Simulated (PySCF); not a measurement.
# CH₆ClFOSi₂: electronic excitations at several levels of theory, part 2 of 2

PySCF 2.14.0. Atoms count from 0. The steps go on from the part before.

## Step 9: Excited states and response: CAM-B3LYP/def2-SVPD

The job: settings as JSON, then the geometry in Å.

```
{"job": {"kind": "uv", "xc": "CAM-B3LYP", "basis": "def2-SVPD", "ip": true}, "charge": 0, "multiplicity": 1}
F      2.294617     1.442627    -0.769898
Si     1.771371     0.248521     0.192611
C      2.813608    -1.263832    -0.190966
Cl     2.146100    -2.632585     0.758524
O      0.206846    -0.061233    -0.161884
Si    -0.939600    -1.232606    -0.463158
H      1.919782     0.702193     1.593423
H      2.763212    -1.531542    -1.257098
H      3.871133    -1.141248     0.083327
H     -0.436088    -2.194267    -1.487234
H     -1.271687    -1.959622     0.794261
H     -2.153856    -0.545503    -0.984146
```

Level: TDDFT CAM-B3LYP/def2-SVPD, vertical, gas phase, core orbitals frozen in the response.

Output:

```text
coarse grid: 11856 points
cycle   1  E = -1255.3066268924  dE =  3.887e-01  |g| = 8.510e-01  |ddm| = 4.605e+00
cycle   2  E = -1255.1983652126  dE =  1.083e-01  |g| = 1.178e+00  |ddm| = 2.172e+00
cycle   3  E = -1255.4447408611  dE = -2.464e-01  |g| = 6.245e-02  |ddm| = 9.891e-01
cycle   4  E = -1255.4454789961  dE = -7.381e-04  |g| = 3.628e-02  |ddm| = 1.454e-01
cycle   5  E = -1255.4457094318  dE = -2.304e-04  |g| = 1.171e-02  |ddm| = 4.850e-02
cycle   6  E = -1255.4457334772  dE = -2.405e-05  |g| = 1.598e-03  |ddm| = 1.749e-02
cycle   7  E = -1255.4457340908  dE = -6.136e-07  |g| = 4.493e-04  |ddm| = 3.405e-03
final grid: 101856 points
cycle   8  E = -1255.6015845041  dE = -1.119e-05  |g| = 1.970e-03  |ddm| = 2.839e-02
cycle   9  E = -1255.6015843172  dE =  1.869e-07  |g| = 2.275e-03  |ddm| = 4.901e-03
cycle  10  E = -1255.6015853528  dE = -1.036e-06  |g| = 1.869e-04  |ddm| = 2.172e-03
cycle  11  E = -1255.6015853585  dE = -5.671e-09  |g| = 9.968e-05  |ddm| = 3.377e-04
cycle  12  E = -1255.6015853606  dE = -2.035e-09  |g| = 2.683e-05  |ddm| = 1.303e-04
cycle  13  E = -1255.6015853607  dE = -1.792e-10  |g| = 6.159e-06  |ddm| = 3.884e-05
converged SCF energy = -1255.6015853607

Static polarisability (au): isotropic 77.981, principal 70.169 80.797 82.978

Singlet excitations
state   eV       nm        f      main configurations
  1   6.7994    182.3   0.01145   H->L 0.73, H->L+1 0.09
  2   7.2040    172.1   0.00449   H-1->L 0.70, H-1->L+1 0.09
  3   7.6793    161.5   0.00568   H->L+1 0.59, H-3->L+1 0.10
  4   7.8634    157.7   0.00057   H-2->L+1 0.56, H-2->L 0.11
  5   7.9556    155.8   0.00698   H->L+2 0.36, H->L+3 0.19, H-3->L+1 0.18
  6   8.2848    149.7   0.01206   H-1->L+1 0.44, H-1->L+2 0.19, H-1->L+3 0.15
  7   8.3589    148.3   0.01325   H-2->L 0.26, H->L+4 0.16, H-4->L 0.13
  8   8.4436    146.8   0.01157   H-3->L+1 0.24, H->L+1 0.14, H->L+2 0.11
  9   8.7082    142.4   0.05216   H-2->L 0.20, H->L+4 0.18, H->L+2 0.12
 10   8.7546    141.6   0.01352   H->L+4 0.21, H->L+3 0.19, H-3->L+2 0.12

Triplet excitations (Tamm-Dancoff, eV): 6.1182 6.5004 7.3214 7.4378
Vertical ionisation energy (delta-SCF) = 10.7420 eV
```

Run time: 3.7 min. Hardware: 1 thread of Arm Neoverse V1, shared host; peak memory 1 GiB.

Key values: HOMO -9.87 eV, LUMO 0.65 eV; lowest singlet 6.80 eV.

## Step 10: Excited states and response: wB97X-D/def2-SVPD

Same as in step 9 but for these lines:

```diff
@@ -1,2 +1,2 @@
-{"job": {"kind": "uv", "xc": "CAM-B3LYP", "basis": "def2-SVPD", "ip": true}, "charge": 0, "multiplicity": 1}
+{"job": {"kind": "uv", "xc": "wB97X-D", "basis": "def2-SVPD", "ip": true}, "charge": 0, "multiplicity": 1}
 F      2.294617     1.442627    -0.769898
```

With the program's defaults for keys left out, this is: TDDFT wB97X-D/def2-SVPD, vertical, gas phase, core orbitals frozen in the response.

Output:

```text
coarse grid: 11856 points
cycle   1  E = -1255.2663734212  dE =  3.755e-01  |g| = 8.482e-01  |ddm| = 4.466e+00
cycle   2  E = -1255.2091335950  dE =  5.724e-02  |g| = 1.057e+00  |ddm| = 2.133e+00
cycle   3  E = -1255.4076644179  dE = -1.985e-01  |g| = 5.520e-02  |ddm| = 8.774e-01
cycle   4  E = -1255.4083113173  dE = -6.469e-04  |g| = 3.244e-02  |ddm| = 1.484e-01
cycle   5  E = -1255.4085108466  dE = -1.995e-04  |g| = 1.030e-02  |ddm| = 5.899e-02
cycle   6  E = -1255.4085311409  dE = -2.029e-05  |g| = 1.708e-03  |ddm| = 2.262e-02
cycle   7  E = -1255.4085319366  dE = -7.956e-07  |g| = 6.221e-04  |ddm| = 5.530e-03
final grid: 101856 points
cycle   8  E = -1255.5688463445  dE = -6.757e-05  |g| = 5.901e-03  |ddm| = 1.182e-01
cycle   9  E = -1255.5688472023  dE = -8.578e-07  |g| = 6.227e-03  |ddm| = 2.130e-02
cycle  10  E = -1255.5688531569  dE = -5.955e-06  |g| = 5.466e-04  |ddm| = 4.432e-03
cycle  11  E = -1255.5688532379  dE = -8.094e-08  |g| = 2.360e-04  |ddm| = 1.831e-03
cycle  12  E = -1255.5688532517  dE = -1.383e-08  |g| = 7.445e-05  |ddm| = 6.817e-04
cycle  13  E = -1255.5688532528  dE = -1.153e-09  |g| = 2.464e-05  |ddm| = 1.363e-04
cycle  14  E = -1255.5688532530  dE = -1.532e-10  |g| = 5.068e-06  |ddm| = 5.251e-05
converged SCF energy = -1255.5688532530

Static polarisability (au): isotropic 77.692, principal 69.833 80.345 82.898

Singlet excitations
state   eV       nm        f      main configurations
  1   6.8643    180.6   0.01119   H->L 0.79
  2   7.2674    170.6   0.00422   H-1->L 0.77
  3   7.7781    159.4   0.00531   H->L+1 0.52, H-2->L+1 0.15, H-3->L+1 0.15
  4   7.9396    156.2   0.00035   H-2->L+1 0.63, H-3->L+1 0.11
  5   8.1297    152.5   0.00617   H->L+2 0.34, H->L+3 0.27, H-3->L+1 0.13
  6   8.4622    146.5   0.01304   H-2->L 0.18, H-1->L+1 0.16, H-4->L 0.11
  7   8.4822    146.2   0.00886   H-1->L+1 0.23, H-2->L 0.15, H->L+2 0.12
  8   8.5709    144.7   0.01889   H-3->L+1 0.25, H-1->L+2 0.15, H->L+1 0.13
  9   8.8720    139.7   0.03539   H-2->L 0.31, H->L+4 0.27
 10   8.9452    138.6   0.04455   H-3->L+2 0.18, H->L+3 0.18, H->L+2 0.13

Triplet excitations (Tamm-Dancoff, eV): 6.2020 6.5969 7.4729 7.5874
Vertical ionisation energy (delta-SCF) = 10.6830 eV
```

It took 3.5 min on 1 thread of Arm Neoverse V1, shared host; peak memory 0.92 GiB.

In short: HOMO -10.36 eV, LUMO 1.47 eV; lowest singlet 6.86 eV.

## Step 11: Excited states and response: LC-wPBE/def2-SVPD

Same as in step 10 but for these lines:

```diff
@@ -1,2 +1,2 @@
-{"job": {"kind": "uv", "xc": "wB97X-D", "basis": "def2-SVPD", "ip": true}, "charge": 0, "multiplicity": 1}
+{"job": {"kind": "uv", "xc": "LC-wPBE", "basis": "def2-SVPD", "ip": true}, "charge": 0, "multiplicity": 1}
 F      2.294617     1.442627    -0.769898
```

Method: TDDFT LC-wPBE/def2-SVPD, vertical, gas phase, core orbitals frozen in the response.

Output:

```text
coarse grid: 11856 points
cycle   1  E = -1254.8636543661  dE =  3.890e-01  |g| = 8.446e-01  |ddm| = 4.376e+00
cycle   2  E = -1254.8529247628  dE =  1.073e-02  |g| = 9.494e-01  |ddm| = 1.975e+00
cycle   3  E = -1255.0106158376  dE = -1.577e-01  |g| = 5.742e-02  |ddm| = 7.443e-01
cycle   4  E = -1255.0114686554  dE = -8.528e-04  |g| = 2.792e-02  |ddm| = 1.566e-01
cycle   5  E = -1255.0116491417  dE = -1.805e-04  |g| = 1.025e-02  |ddm| = 6.200e-02
cycle   6  E = -1255.0116678160  dE = -1.867e-05  |g| = 2.347e-03  |ddm| = 2.151e-02
cycle   7  E = -1255.0116691558  dE = -1.340e-06  |g| = 8.593e-04  |ddm| = 5.705e-03
final grid: 101856 points
cycle   8  E = -1255.2164390871  dE = -2.376e-05  |g| = 7.054e-03  |ddm| = 6.312e-02
cycle   9  E = -1255.2164384860  dE =  6.011e-07  |g| = 7.666e-03  |ddm| = 1.111e-02
cycle  10  E = -1255.2164472835  dE = -8.798e-06  |g| = 2.906e-04  |ddm| = 4.871e-03
cycle  11  E = -1255.2164473215  dE = -3.801e-08  |g| = 1.152e-04  |ddm| = 1.171e-03
cycle  12  E = -1255.2164473124  dE =  9.099e-09  |g| = 5.710e-05  |ddm| = 3.216e-04
cycle  13  E = -1255.2164472970  dE =  1.539e-08  |g| = 1.379e-05  |ddm| = 8.845e-05
cycle  14  E = -1255.2164472971  dE = -5.230e-11  |g| = 5.182e-06  |ddm| = 3.129e-05
converged SCF energy = -1255.2164472971

Static polarisability (au): isotropic 76.540, principal 68.803 79.117 81.699

Singlet excitations
state   eV       nm        f      main configurations
  1   7.0744    175.3   0.00853   H->L 0.55, H->L+1 0.10
  2   7.4735    165.9   0.00249   H-1->L 0.52, H-1->L+1 0.09
  3   8.0969    153.1   0.00450   H->L+1 0.21, H-2->L+1 0.14, H-2->L+2 0.10
  4   8.2111    151.0   0.00117   H-2->L+1 0.25, H-2->L+2 0.17, H-3->L+1 0.10
  5   8.4908    146.0   0.00499   H->L+3 0.27, H->L+1 0.22, H->L+4 0.13
  6   8.8890    139.5   0.02409   H-4->L 0.16, H->L+4 0.10, H->L 0.10
  7   8.9415    138.7   0.02130   H-1->L+1 0.43, H-1->L+3 0.24
  8   9.0338    137.2   0.01902   H->L+7 0.15, H->L+3 0.09, H->L+2 0.09
  9   9.2982    133.3   0.06160   H-2->L+2 0.14, H-3->L+6 0.08
 10   9.4167    131.7   0.07371   H-2->L+1 0.20, H-2->L 0.18, H->L+4 0.09

Triplet excitations (Tamm-Dancoff, eV): 6.2836 6.6709 7.5505 7.6310
Vertical ionisation energy (delta-SCF) = 11.0380 eV
```

Run time: 4.2 min. Hardware: 1 thread of Arm Neoverse V1, shared host; peak memory 0.87 GiB.

This run: HOMO -11.23 eV, LUMO 1.81 eV; lowest singlet 7.07 eV.

## Step 12: Ultraviolet spectrum: PBE0/6-31G*

Same as in step 11 but for these lines:

```diff
@@ -1,2 +1,2 @@
-{"job": {"kind": "uv", "xc": "LC-wPBE", "basis": "def2-SVPD", "ip": true}, "charge": 0, "multiplicity": 1}
+{"job": {"kind": "uv", "xc": "PBE0", "basis": "6-31G*"}, "charge": 0, "multiplicity": 1}
 F      2.294617     1.442627    -0.769898
```

With the program's defaults for keys left out, this is: TDDFT PBE0/6-31G*, vertical, gas phase, core orbitals frozen in the response.

Output:

```text
coarse grid: 11856 points
cycle   1  E = -1255.3460023460  dE =  4.285e-01  |g| = 8.518e-01  |ddm| = 3.141e+00
cycle   2  E = -1255.1380025108  dE =  2.080e-01  |g| = 1.360e+00  |ddm| = 1.618e+00
cycle   3  E = -1255.4782397140  dE = -3.402e-01  |g| = 8.919e-02  |ddm| = 1.050e+00
cycle   4  E = -1255.4797067460  dE = -1.467e-03  |g| = 4.904e-02  |ddm| = 1.206e-01
cycle   5  E = -1255.4801166291  dE = -4.099e-04  |g| = 1.224e-02  |ddm| = 3.935e-02
cycle   6  E = -1255.4801477654  dE = -3.114e-05  |g| = 1.624e-03  |ddm| = 1.344e-02
cycle   7  E = -1255.4801483909  dE = -6.255e-07  |g| = 4.842e-04  |ddm| = 2.050e-03
final grid: 101856 points
cycle   8  E = -1255.4257740469  dE = -6.242e-06  |g| = 6.765e-03  |ddm| = 1.275e-02
cycle   9  E = -1255.4257623672  dE =  1.168e-05  |g| = 1.012e-02  |ddm| = 1.276e-02
cycle  10  E = -1255.4257843017  dE = -2.193e-05  |g| = 7.476e-04  |ddm| = 7.606e-03
cycle  11  E = -1255.4257844292  dE = -1.276e-07  |g| = 1.268e-04  |ddm| = 7.422e-04
cycle  12  E = -1255.4257844326  dE = -3.338e-09  |g| = 5.183e-05  |ddm| = 1.810e-04
cycle  13  E = -1255.4257844332  dE = -6.003e-10  |g| = 1.164e-05  |ddm| = 5.689e-05
converged SCF energy = -1255.4257844332

Static polarisability (au): isotropic 60.696, principal 53.482 62.326 66.279

Singlet excitations
state   eV       nm        f      main configurations
  1   6.8614    180.7   0.00843   H->L 0.92
  2   7.2986    169.9   0.00017   H-1->L 0.91
  3   7.4936    165.5   0.00345   H->L+1 0.84
  4   7.8496    157.9   0.00157   H-2->L+1 0.77, H-2->L 0.12
  5   8.0678    153.7   0.00063   H-1->L+1 0.44, H-3->L+1 0.17, H-2->L 0.13
  6   8.1332    152.4   0.00658   H-2->L 0.54, H-2->L+1 0.14, H-1->L+1 0.10
  7   8.3024    149.3   0.00402   H-1->L+1 0.38, H-3->L+1 0.38, H-3->L 0.17
  8   8.3995    147.6   0.01271   H-3->L 0.52, H-3->L+1 0.21, H-2->L 0.17
  9   8.6060    144.1   0.00087   H->L+2 0.94
 10   9.0134    137.6   0.00652   H-4->L 0.82

Triplet excitations (Tamm-Dancoff, eV): 6.0569 6.4890 7.2289 7.4474
```

Wall time 14 s (1 thread of Arm Neoverse V1, shared host); peak memory 0.61 GiB.

This run: HOMO -8.28 eV, LUMO 0.19 eV; lowest singlet 6.86 eV.

## Step 13: Side by side: electronic excitations

Excitations and ground-state properties, with basis size and wall time:

| run | lowest singlet (eV) | brightest (eV) | f | gap (eV) | α (Å³) | μ (D) | functions | time |
| --- | --- | --- | --- | --- | --- | --- | --- | --- |
| HF/def2-SVPD | 7.76 | 10.07 | 0.135 | 14.08 | 10.61 | 0.83 | 189 | 50 s |
| LDA/def2-SVPD | 5.96 | 6.70 | 0.009 | 5.73 | 12.43 | 0.87 | 189 | 2.6 min |
| PBE/def2-SVPD | 6.05 | 6.05 | 0.009 | 5.83 | 12.21 | 0.80 | 189 | 3.8 min |
| B3LYP/def2-SVPD | 6.53 | 6.53 | 0.013 | 7.70 | 11.73 | 0.82 | 189 | 3 min |
| PBE0/def2-SVPD | 6.66 | 8.30 | 0.017 | 8.19 | 11.64 | 0.83 | 189 | 3.1 min |
| BHandHLYP/def2-SVPD | 7.05 | 9.07 | 0.063 | 10.33 | 11.19 | 0.84 | 189 | 3.2 min |
| CAM-B3LYP/def2-SVPD | 6.80 | 8.71 | 0.052 | 10.52 | 11.56 | 0.84 | 189 | 3.7 min |
| wB97X-D/def2-SVPD | 6.86 | 8.95 | 0.045 | 11.84 | 11.51 | 0.81 | 189 | 3.5 min |
| LC-wPBE/def2-SVPD | 7.07 | 9.42 | 0.074 | 13.04 | 11.34 | 0.82 | 189 | 4.2 min |
| PBE0/6-31G* | 6.86 | 8.40 | 0.013 | 8.47 | 8.99 | 0.75 | 108 | 14 s |

## Step 14: What came out

This closing draws on all 2 parts.

| quantity | value |
| --- | --- |
| point group | C1 |
| rotational constants (main isotopes) | 1.71, 1.65, 0.90 GHz |
| lowest singlet (HF/def2-SVPD) | 7.76 eV (160 nm), f = 0.011 |
| brightest single state of those computed | state 10, 10.07 eV, f = 0.135 |
| lowest triplet | 6.87 eV |
| vertical ionisation energy (ΔSCF) | 10.44 eV |
| range of the lowest singlet | 5.96 to 7.76 eV |

Single values in the summary come from the first sound run of each kind (HF/def2-SVPD), which need not be the best level. The start of the PBE0/def2-SVP relaxation was shaken at random by about 0.01 Å, so part of the energy gained, and of the first lengths quoted, undoes that. Relaxing lowered the energy by 0.231 eV in 15 steps; the close pair that moved most is Si5–H11, from 1.446 to 1.489 Å. No frequency check was run at this level, so the end point may be a saddle. The lowest singlet, at 7.76 eV, is HOMO→LUMO+1 0.26, HOMO→LUMO+2 0.17 and is weak; of the 10 states computed, the strongest absorption comes from state 10 at 10.07 eV (the last computed, so partners may be missing). The lowest triplet lies 0.89 eV below the lowest singlet (triplets in Tamm-Dancoff, singlets in full TDDFT). At HF/def2-SVPD, the highest states lie near or above the ionisation energy, where they hang on the basis. ΔSCF puts the ionisation energy at 10.44 eV, 1.34 eV below −ε(HOMO). The lowest singlet runs from 5.96 eV (LDA/def2-SVPD) to 7.76 eV (HF/def2-SVPD), while the orbital gap spans 5.73 to 14.08 eV. The lowest state need not be the same one in every run. The runs solved for a few states only, so the brightest column depends on that window.
